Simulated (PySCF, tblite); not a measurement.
# C₅H₁₄BGeN: geometry, infrared bands and NMR shifts

Wanted: the infrared bands and NMR shifts of C₅H₁₄BGeN (`B[N](C)[GeH2][CH]1CCC1`), by calculation.

The runs use tblite 0.8.0 and PySCF 2.14.0, with density-fitted response routines of our own; the level of theory stands in each step. All values are computed, except where a source is named. Atoms are numbered from 0 throughout.

**1. The molecule as given**

22 atoms, charge 0, multiplicity 1; geometry from: force field or distance geometry start.

Bonds of the start (Å): B0–N1 1.52, N1–C2 1.46, N1–Ge3 1.88, Ge3–C4 1.96, C4–C5 1.52, C5–C6 1.53, C6–C7 1.51, C7–C4 1.53, B0–H8 1.19, B0–H9 1.18, C2–H10 1.12, C2–H11 1.12, C2–H12 1.10, Ge3–H13 1.56, Ge3–H14 1.55, C4–H15 1.11, C5–H16 1.12, C5–H17 1.12, C6–H18 1.11, C6–H19 1.11, C7–H20 1.11, C7–H21 1.11.

**2. Relaxing the molecule with GFN2-xTB**

What the job is given:

```
{"job": {"kind": "relax", "xc": "GFN2-xTB", "basis": "xTB"}, "charge": 0, "multiplicity": 1}
B     -2.852600     1.594800     0.221000
N     -1.840500     0.667400    -0.429000
C     -2.463900    -0.612200    -0.768600
Ge    -0.501200     0.354600     0.846900
C      0.926800    -0.735000     0.071200
C      2.203800    -0.728000     0.887500
C      2.934400    -0.011700    -0.247000
C      1.661500    -0.014800    -1.065400
H     -3.437800     1.272800     1.201800
H     -3.089600     2.646300    -0.265600
H     -3.289900    -0.441900    -1.513000
H     -2.896200    -1.126600     0.124600
H     -1.735800    -1.277500    -1.244700
H     -1.093800    -0.401900     2.071800
H      0.091200     1.709000     1.325000
H      0.598100    -1.757800    -0.201600
H      2.155100    -0.104700     1.815300
H      2.601900    -1.757600     1.065200
H      3.255700     1.015200     0.042400
H      3.742500    -0.634900    -0.688700
H      1.739300    -0.646000    -1.975400
H      1.280500     1.010000    -1.274600
```

The run is started by

```console
$ OMP_NUM_THREADS=1 python probes_run.py task.json out
```

This one command runs all jobs of the session in turn.

The program printed:

```text
step      E/eV     max force
  0    -649.88255    1.688
  1    -650.03553    0.871
  2    -650.09957    0.438
  3    -650.13618    0.412
  4    -650.16637    0.401
  5    -650.18661    0.465
  6    -650.20948    0.437
  7    -650.22565    0.389
  8    -650.24359    0.413
  9    -650.26485    0.501
 10    -650.29623    0.616
 11    -650.34424    0.753
 12    -650.41799    0.925
 13    -650.52135    0.931
 14    -650.63443    0.751
 15    -650.70852    1.093
 16    -650.73006    1.304
 17    -650.83056    0.647
 18    -650.89412    0.775
 19    -650.99014    1.028
 20    -651.04666    0.676
 21    -651.10630    0.778
 22    -651.15394    0.496
 23    -651.17841    0.340
 24    -651.19578    0.317
 25    -651.20568    0.243
 26    -651.21117    0.151
 27    -651.21388    0.128
 28    -651.21713    0.127
 29    -651.21996    0.131
 30    -651.22224    0.100
 31    -651.22395    0.118
 32    -651.22554    0.115
 33    -651.22719    0.090
 34    -651.22876    0.083
 35    -651.23011    0.081
 36    -651.23112    0.066
 37    -651.23196    0.057
 38    -651.23277    0.074
 39    -651.23358    0.069
 40    -651.23428    0.052
 41    -651.23490    0.056
 42    -651.23557    0.087
 43    -651.23646    0.112
 44    -651.23759    0.104
 45    -651.23880    0.089
 46    -651.23990    0.069
 47    -651.24093    0.094
 48    -651.24204    0.113
 49    -651.24332    0.089
 50    -651.24462    0.077
 51    -651.24583    0.079
 52    -651.24719    0.131
 53    -651.24898    0.166
 54    -651.25120    0.142
 55    -651.25351    0.110
 56    -651.25557    0.111
 57    -651.25770    0.164
 58    -651.26071    0.229
 59    -651.26476    0.220
 60    -651.26795    0.122
 61    -651.27000    0.200
 62    -651.27184    0.115
 63    -651.27349    0.085
 64    -651.27518    0.077
 65    -651.27688    0.078
 66    -651.27802    0.075
 67    -651.27900    0.077
 68    -651.28016    0.069
 69    -651.28122    0.069
 70    -651.28195    0.072
 71    -651.28264    0.059
 72    -651.28348    0.056
 73    -651.28441    0.060
 74    -651.28543    0.086
 75    -651.28651    0.084
 76    -651.28737    0.058
 77    -651.28798    0.053
 78    -651.28847    0.045
 79    -651.28901    0.060
 80    -651.28963    0.064
 81    -651.29023    0.059
 82    -651.29068    0.038
 83    -651.29097    0.040
 84    -651.29123    0.035
 85    -651.29155    0.032
 86    -651.29197    0.036
 87    -651.29233    0.037
 88    -651.29262    0.035
 89    -651.29291    0.034
 90    -651.29327    0.036
 91    -651.29372    0.033
 92    -651.29420    0.038
 93    -651.29461    0.041
 94    -651.29498    0.048
 95    -651.29535    0.047
 96    -651.29577    0.050
 97    -651.29627    0.053
 98    -651.29683    0.048
 99    -651.29738    0.053
100    -651.29789    0.048
101    -651.29832    0.037
102    -651.29867    0.037
103    -651.29898    0.035
104    -651.29928    0.031
105    -651.29956    0.034
106    -651.29980    0.035
107    -651.30002    0.037
108    -651.30023    0.036
109    -651.30046    0.029
110    -651.30071    0.033
111    -651.30098    0.030
112    -651.30120    0.027
113    -651.30138    0.024
114    -651.30157    0.031
115    -651.30184    0.038
116    -651.30221    0.044
117    -651.30263    0.044
118    -651.30303    0.048
119    -651.30337    0.045
120    -651.30368    0.049
121    -651.30405    0.050
122    -651.30462    0.039
123    -651.30502    0.040
124    -651.30555    0.047
125    -651.30607    0.047
126    -651.30663    0.043
127    -651.30710    0.037
128    -651.30740    0.026
129    -651.30753    0.027
130    -651.30761    0.026
131    -651.30769    0.021
132    -651.30784    0.019
133    -651.30794    0.024
134    -651.30810    0.024
135    -651.30823    0.030
136    -651.30839    0.035
137    -651.30862    0.036
138    -651.30896    0.054
139    -651.30942    0.066
140    -651.31001    0.066
141    -651.31076    0.076
142    -651.31174    0.092
143    -651.31292    0.082
144    -651.31350    0.088
145    -651.31454    0.082
146    -651.31530    0.048
147    -651.31579    0.036
148    -651.31581    0.088
149    -651.31622    0.029
150    -651.31637    0.021
151    -651.31659    0.018
152    -651.31667    0.018
153    -651.31676    0.015
154    -651.31681    0.010
155    -651.31682    0.009
```

Relaxation path: (not every step is listed)

```tsv
step	energy from step 0 (eV)	largest force (eV/Å)
0	0.0000	1.6885
1	-0.1530	0.8714
2	-0.2170	0.4377
3	-0.2536	0.4116
4	-0.2838	0.4011
5	-0.3041	0.4646
6	-0.3269	0.4373
7	-0.3431	0.3889
8	-0.3610	0.4128
22	-1.2714	0.4958
36	-1.3486	0.0656
50	-1.3621	0.0773
64	-1.3926	0.0768
78	-1.4059	0.0453
92	-1.4117	0.0377
106	-1.4172	0.0350
120	-1.4211	0.0492
134	-1.4255	0.0239
148	-1.4333	0.0882
150	-1.4338	0.0205
151	-1.4340	0.0180
152	-1.4341	0.0182
153	-1.4342	0.0146
154	-1.4343	0.0098
155	-1.4343	0.0095
```

Close pairs (by a distance rule), those that changed most:

```tsv
bond	before (Å)	after (Å)	change (Å)
B0–N1	1.519	1.387	-0.132
Ge3–H14	1.554	1.503	-0.051
C2–H10	1.125	1.088	-0.037
Ge3–H13	1.557	1.520	-0.036
Ge3–C4	1.957	1.993	+0.036
C5–H17	1.118	1.089	-0.029
C5–H16	1.119	1.090	-0.028
C6–H18	1.114	1.089	-0.025
```

The next job starts from the end point, and lists it.

**3. Infrared spectrum with GFN2-xTB**

What the job is given:

```
{"job": {"kind": "ir", "xc": "GFN2-xTB", "basis": "xTB"}, "charge": 0, "multiplicity": 1}
B     -2.409852     1.743519    -0.286813
N     -1.968019     0.480835     0.077847
C     -2.610607    -0.730107    -0.404242
Ge    -0.485028     0.140420     1.144322
C      0.908889    -0.840859     0.112176
C      2.303003    -0.782639     0.758661
C      2.691556     0.309647    -0.243855
C      1.455883    -0.040147    -1.080979
H     -3.348309     1.860658    -0.981780
H     -1.825614     2.675506     0.119454
H     -3.567132    -0.495753    -0.867304
H     -2.781398    -1.426058     0.423774
H     -1.980016    -1.232342    -1.144879
H     -0.984812    -0.696309     2.311320
H     -0.001143     1.467785     1.657193
H      0.560380    -1.847781    -0.128538
H      2.339650    -0.501742     1.811652
H      2.867990    -1.703685     0.620755
H      2.623489     1.306155     0.190047
H      3.657252     0.197104    -0.733233
H      1.692781    -0.668203    -1.939248
H      0.850644     0.803382    -1.417180
```

The program printed:

```text
mode    cm-1     km/mol
  1      21.1      0.03
  2      34.0      1.36
  3      78.0      0.74
  4      98.2      0.10
  5     122.4      0.14
  6     220.0      0.33
  7     228.5      0.11
  8     253.9      1.03
  9     307.1      9.58
 10     328.1     22.22
 11     424.0     57.44
 12     470.8      1.12
 13     525.3     19.77
 14     546.6     50.83
 15     625.9      2.85
 16     682.1    290.37
 17     711.2      6.47
 18     791.1    183.48
 19     819.3      4.30
 20     848.7    134.48
 21     850.3      4.03
 22     893.4     14.94
 23     992.8     10.96
 24     994.9      1.38
 25    1007.4     60.11
 26    1033.1      5.07
 27    1037.1      0.55
 28    1058.5      4.33
 29    1095.2      2.74
 30    1107.0      1.30
 31    1139.6     22.84
 32    1170.1      0.44
 33    1181.4     20.69
 34    1184.4      9.76
 35    1215.1      1.68
 36    1224.8      2.58
 37    1246.8      0.14
 38    1262.8      0.46
 39    1266.0      0.55
 40    1387.0    132.17
 41    1427.0     62.42
 42    1468.8      0.14
 43    1475.6      0.20
 44    1481.9      7.02
 45    1489.2     11.29
 46    1491.3      0.21
 47    1852.5    389.12
 48    1994.2    395.52
 49    2587.9    184.42
 50    2613.0    216.02
 51    2913.6     50.60
 52    2924.8     28.88
 53    2933.3     61.43
 54    2960.0     25.83
 55    2966.8     33.94
 56    2989.3     10.35
 57    2994.0     43.62
 58    3004.5     74.20
 59    3008.2     91.92
 60    3015.2     36.89
```

The strongest bands and the atoms that carry them (share of the mass-weighted mode):

```tsv
cm⁻¹	km/mol	atoms
682	290.4	H13 58 %, H14 35 %
791	183.5	H13 48 %, H14 47 %
849	134.5	H9 37 %, H8 35 %, B0 25 %
1387	132.2	N1 28 %, B0 26 %, C2 13 %, H10 12 %
1852	389.1	H13 91 %
1994	395.5	H14 91 %
2588	184.4	H8 62 %, H9 34 %
2613	216.0	H9 59 %, H8 30 %, B0 11 %
```

**4. Nuclear shieldings: PBE0/pcSseg-1**

Settings changed since step 3:

```diff
@@ -1,2 +1,2 @@
-{"job": {"kind": "ir", "xc": "GFN2-xTB", "basis": "xTB"}, "charge": 0, "multiplicity": 1}
+{"job": {"kind": "nmr", "xc": "PBE0", "basis": "pcSseg-1"}, "charge": 0, "multiplicity": 1}
 B     -2.409852     1.743519    -0.286813
```

Level: GIAO PBE0/pcSseg-1 NMR shielding, non-relativistic, gas phase.

The program printed:

```text
coarse grid: 78224 points
cycle   1  E = -2354.6072015048  dE =  8.832e-02  |g| = 9.461e-01  |ddm| = 4.173e+00
cycle   2  E = -2354.5637840439  dE =  4.342e-02  |g| = 1.024e+00  |ddm| = 1.193e+00
cycle   3  E = -2354.6951132009  dE = -1.313e-01  |g| = 1.343e-01  |ddm| = 7.641e-01
cycle   4  E = -2354.6979866451  dE = -2.873e-03  |g| = 6.686e-02  |ddm| = 1.287e-01
cycle   5  E = -2354.6988479440  dE = -8.613e-04  |g| = 1.204e-02  |ddm| = 5.052e-02
cycle   6  E = -2354.6988790081  dE = -3.106e-05  |g| = 3.841e-03  |ddm| = 1.407e-02
cycle   7  E = -2354.6988824807  dE = -3.473e-06  |g| = 7.991e-04  |ddm| = 4.149e-03
final grid: 166488 points
cycle   8  E = -2354.6988869579  dE = -3.810e-08  |g| = 9.749e-04  |ddm| = 2.673e-03
cycle   9  E = -2354.6988867334  dE =  2.245e-07  |g| = 1.388e-03  |ddm| = 2.185e-03
cycle  10  E = -2354.6988871851  dE = -4.518e-07  |g| = 1.236e-04  |ddm| = 1.248e-03
cycle  11  E = -2354.6988871886  dE = -3.517e-09  |g| = 3.239e-05  |ddm| = 1.386e-04
cycle  12  E = -2354.6988871888  dE = -2.069e-10  |g| = 6.138e-06  |ddm| = 2.420e-05
converged SCF energy = -2354.6988871888

GIAO shielding tensors (ppm)
atom      isotropic    diamagn.    paramagn.     s11        s22        s33       span
  0 B       58.883     197.663    -138.780     25.705     45.629    105.315     79.611
  1 N      124.086     329.320    -205.233     -2.485    131.049    243.694    246.179
  2 C      141.392     245.365    -103.973    113.839    125.426    184.910     71.070
  3 Ge    1366.907    2757.256   -1390.349   1251.660   1324.887   1524.174    272.514
  4 C      165.360     249.262     -83.902    152.931    161.123    182.028     29.097
  5 C      163.683     251.812     -88.129    151.074    160.236    179.740     28.666
  6 C      165.955     253.228     -87.272    149.935    166.631    181.299     31.364
  7 C      163.096     247.317     -84.222    151.051    158.214    180.022     28.971
  8 H       26.633      31.318      -4.685     24.351     26.530     29.017      4.667
  9 H       26.983      32.263      -5.279     23.967     25.820     31.163      7.197
 10 H       28.293      28.908      -0.616     24.409     26.316     34.153      9.744
 11 H       28.695      29.100      -0.405     24.299     26.901     34.886     10.587
 12 H       28.608      31.403      -2.795     23.278     28.096     34.450     11.171
 13 H       26.863      30.345      -3.482     20.453     22.317     37.818     17.366
 14 H       26.798      31.294      -4.497     20.416     22.589     37.388     16.972
 15 H       29.296      33.473      -4.177     24.249     29.384     34.255     10.006
 16 H       29.915      30.933      -1.019     25.362     28.386     35.996     10.634
 17 H       29.138      30.576      -1.438     25.745     26.698     34.970      9.225
 18 H       29.343      31.307      -1.964     25.832     27.972     34.225      8.393
 19 H       29.648      29.484       0.163     25.864     26.060     37.019     11.155
 20 H       29.197      31.263      -2.066     25.785     27.001     34.804      9.019
 21 H       29.647      32.184      -2.537     24.995     29.309     34.637      9.642
```

Run time: 2.2 min. Hardware: 1 thread of AMD EPYC, shared host; peak memory 1 GiB.

Shifts follow as δ = σ(reference) − σ, with reference shieldings (ppm) from runs at the same level and on the same kind of geometry: 1H TMS 31.72, 13C TMS 186.9, 15N NH3 267.7, 11B BF3·OEt2 100.1, 73Ge GeMe4 1331. The references are single molecules in the gas phase, so shifts against H2O, NH3, PH3, H3PO4 or CFCl3 are not on the usual liquid scales and can be off by tens of ppm. Atoms listed in one row are averaged.

```tsv
atoms	environment	σ (ppm)	δ (ppm)
C2	methyl carbon bonded to N	141.4	45.5
C5, C7	sp3 CH2 in a ring	163.4	23.5
C4	sp3 CH bonded to Ge	165.4	21.6
C6	sp3 CH2 in a ring	166.0	21.0
H8, H9	hydrogen on a boron bonded to N	26.81	4.91
H13, H14	hydrogen on a germanium bonded to C, N	26.83	4.89
H10, H11, H12	hydrogen on a methyl carbon bonded to N	28.53	3.18
H17, H20	hydrogen on an sp3 CH2 in a ring	29.17	2.55
H15	hydrogen on an sp3 CH bonded to Ge	29.30	2.42
H18	hydrogen on an sp3 CH2 in a ring	29.34	2.37
H19	hydrogen on an sp3 CH2 in a ring	29.65	2.07
H16, H21	hydrogen on an sp3 CH2 in a ring	29.78	1.94
B0	boron bonded to N, 2 H	58.9	41.2
N1	nitrogen bonded to C, B, Ge	124.1	143.6
Ge3	germanium bonded to C, N, 2 H	1367	-36
```

Charges from the same density, by scheme (e):

```tsv
atoms	Mulliken	IAO	Hirshfeld	ESP fit
B0	0.16	-0.05	0.08	0.10
N1	-0.83	-0.41	-0.18	-0.02
C2	-0.06	-0.30	-0.07	-0.41
Ge3	0.67	0.73	0.39	0.14
C4	-0.58	-0.35	-0.10	0.24
C5, C7	-0.15	-0.26	-0.07	-0.36
C6	-0.22	-0.26	-0.07	0.15
```

Mayer bond orders: B0–N1 1.35, N1–C2 0.93, N1–Ge3 0.73, Ge3–C4 0.88, C4–C5 0.98, C5–C6 1.03, C6–C7 1.03, C7–C4 0.98.

Ring of atoms C4, C5, C6, C7: NICS(0) 1.2, NICS(1) 0.3, NICS(1)zz 4.4 ppm (means of both faces).

The fields below are evaluated on a grid from the run's orbitals.

Frontier orbitals at PBE0/pcSseg-1, with the share of their density that lies nearest to each atom:

```tsv
orbital	energy (eV)	lies on
HOMO	-7.45	N1 36 %; C4 14 %; B0 10 %
LUMO	0.31	B0 40 %; H8, H9 about 16 % each; N1 15 %
```

ELF in a plane through or near 6 of the atoms.

Ten even steps from '0' (0.00) to '9' (1.00):
```
0000000000000000000000000000
0000000000000000000000000000
0000000000000000001000000000
0000000000000000389710000000
0000000132000000799930000000
0000001799300000599955662000
0000002899500000279348996000
0000233799300000133819997000
0000245424100012578744552000
0000014784124423763730000000
0000002665636843576721100000
0000037847861842136545520000
0000499995667610027874310000
0000399980289800049994000000
0000059930178600049995000000
0000000000012100005861000000
0000000000000000000100000000
0000000000000000000000000000
0000000000000000000000000000
0000000000000000000000000000
```
The map spans 12.4 Å across and 9.9 Å up, centred on the molecule. Atoms in the plane (x, y in Å): B0 (2.6, 1.4), N1 (2.0, 0.2), C4 (-1.0, -0.7), H11 (2.5, -1.9), H17 (-3.1, -1.4), H18 (-2.4, 1.6).

log10 of the density (e/Å³) in the same plane.

Ten even steps from ' ' (-4.0) to '@' (1.8):
```
                                                        
                                  ........              
                              ....::::::::....          
            ....::....      ..::----====--::::....      
        ....::------::......::::--==++++====--::::..    
      ..::----==++++==--::::::--==++****++++====--..    
      ::----==++****==----------==++********++==--::..  
    ..::--==++**##**++==========++++**@@##**++==--::..  
    ..::==++****##**++++++++++++****####**++++==--..    
    ..::--==++**##********++++++**##@@##++++==--::..    
      ::--==++**##****####****++**####****++==--::..    
      ::--==++**######%%##**++++++********++==--::..    
      ::--++**##************++====++**##**++==--::      
      ..--==++++++==++++**++==--==++**##**++==--..      
      ..::--======--====++==------==++**++==--::..      
        ....::::::::::------::::::----==----::..        
            ............::........::::::::::..          
                                                        
                                                        
                                                        
```
The map spans 12.4 Å across and 9.9 Å up, centred on the molecule. Atoms in the plane (x, y in Å): B0 (2.6, 1.4), N1 (2.0, 0.2), C4 (-1.0, -0.7), H11 (2.5, -1.9), H17 (-3.1, -1.4), H18 (-2.4, 1.6).

On the surface of density 0.002 e/bohr³ the electrostatic potential runs from -0.65 to 0.83 V.

**5. What came out**

| quantity | value |
| --- | --- |
| strongest single infrared mode (GFN2-xTB) | 1994 cm⁻¹, 396 km/mol |
| zero-point energy (GFN2-xTB) | 111.6 kcal/mol |
| 13C shifts against TMS (PBE0/pcSseg-1, means over atoms taken as alike) | 45.5, 23.5, 21.6, 21.0 ppm |
| 1H shifts against TMS (PBE0/pcSseg-1, means over atoms taken as alike) | 4.91, 4.89, 3.18, 2.55, 2.42, 2.37, 2.07, 1.94 ppm |
| 11B shifts against BF3·OEt2 (PBE0/pcSseg-1) | 41.2 ppm |
| 15N shifts against NH3 (PBE0/pcSseg-1) | 143.6 ppm |
| 73Ge shifts against GeMe4 (PBE0/pcSseg-1) | -36 ppm |
| surface potential, least and greatest | -0.65 V and 0.83 V |

**Reading.** Over 155 steps the energy fell by 1.434 eV; of the close pairs, B0–N1 changed most, 1.519 to 1.387 Å. No mode is imaginary among the 60: a minimum at this level. The strongest single mode, at 1994 cm⁻¹, moves mainly H14. GFN2-xTB is a fitted tight-binding method: band positions and strengths are rough. Its intensities can rank the bands wrongly. At PBE0/pcSseg-1: The widest tensor belongs to Ge3: span 273 ppm, with a paramagnetic part of -1390 ppm. Spin-orbit coupling is left out, which matters for shieldings and couplings at and beside the heavy atoms.
